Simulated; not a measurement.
# Sr3Li: the cost of one run

Computed with an electronic-structure code (DFT PBE, scalar-relativistic, plane waves, PAW, unless a step's input says otherwise).

## (1) The system as given

Symmetry: P6_3/mmc, No. 194, hexagonal system. The conventional cell has a = 8.113 Å, b = 8.113 Å, c = 6.597 Å, α = 90.00°, β = 90.00°, γ = 120.00°. Li (site symmetry -6m2) has 12 Sr at 4.02 to 4.06 Å as nearest neighbours. Around Sr (site symmetry mm2) lie 8 Sr at 3.98 to 4.13 Å and 4 Li at 4.02 to 4.06 Å.

Coordinates:

```cif
data_structure
_symmetry_space_group_name_H-M 'P 1'
_symmetry_Int_Tables_number 1
_cell_length_a 8.1130
_cell_length_b 8.1130
_cell_length_c 6.5970
_cell_angle_alpha 90.000
_cell_angle_beta 90.000
_cell_angle_gamma 120.000
_cell_volume 376.05
loop_
_atom_site_label
_atom_site_type_symbol
_atom_site_fract_x
_atom_site_fract_y
_atom_site_fract_z
_atom_site_occupancy
Li1 Li 0.66667 0.33333 0.25000 1
Li2 Li 0.33333 0.66667 0.75000 1
Sr1 Sr 0.33952 0.16976 0.75000 1
Sr2 Sr 0.83024 0.16976 0.75000 1
Sr3 Sr 0.83024 0.66048 0.75000 1
Sr4 Sr 0.66048 0.83024 0.25000 1
Sr5 Sr 0.16976 0.83024 0.25000 1
Sr6 Sr 0.16976 0.33952 0.25000 1
```

The structure comes from the Materials Project (structure only).

## (2) A distortion of lower symmetry

The change: strain xx, yy, zz, yz, xz, xy = -1.3, -1.3, -7.3, +0.0, +0.0, +0.0 %; atoms moved by 0.03 Å root mean square, at most 0.03 Å.

Contents of input.yaml:

```yaml
crystal:
  lattice:
    - [8.0034744569, 0.0, 0.0]
    - [-4.0017372285, 6.9312121982, 0.0]
    - [0.0, 0.0, 6.1121177205]
  atoms:
    - { symbol: Li, position: [0.6666666667, 0.3333333333, 0.25] }
    - { symbol: Li, position: [0.3333333333, 0.6666666667, 0.75] }
    - { symbol: Sr, position: [0.3348477097, 0.1687948486, 0.75] }
    - { symbol: Sr, position: [0.8312051514, 0.1660528611, 0.75] }
    - { symbol: Sr, position: [0.8339471389, 0.6651522903, 0.75] }
    - { symbol: Sr, position: [0.6651522903, 0.8312051514, 0.25] }
    - { symbol: Sr, position: [0.1687948486, 0.8339471389, 0.25] }
    - { symbol: Sr, position: [0.1660528611, 0.3348477097, 0.25] }
basis:
  ecutwfc: 420
kpoints:
  mp_grid: { grid: [6, 6, 6] }
hamiltonian:
  xc: pbe
scf:
  occupations: { method: gaussian, width: 0.1 }
output:
  forces: true
  stress: true
  eigenvalues: true
  write_density: true
  write_potential: true
  elf: true
  volumetric_format: npy
```

Command:

```sh
> dft run input.yaml --threads 1 --pin off --max-ram 2560MiB --backend cpu --events-out ev --progress --plain --runs-dir out
```

**Question.** How long does this run take on 1 thread of AMD EPYC 9R45 (Zen 5), shared host, and how much memory does it need?

About 12 s, with a peak of 0.69 GiB.
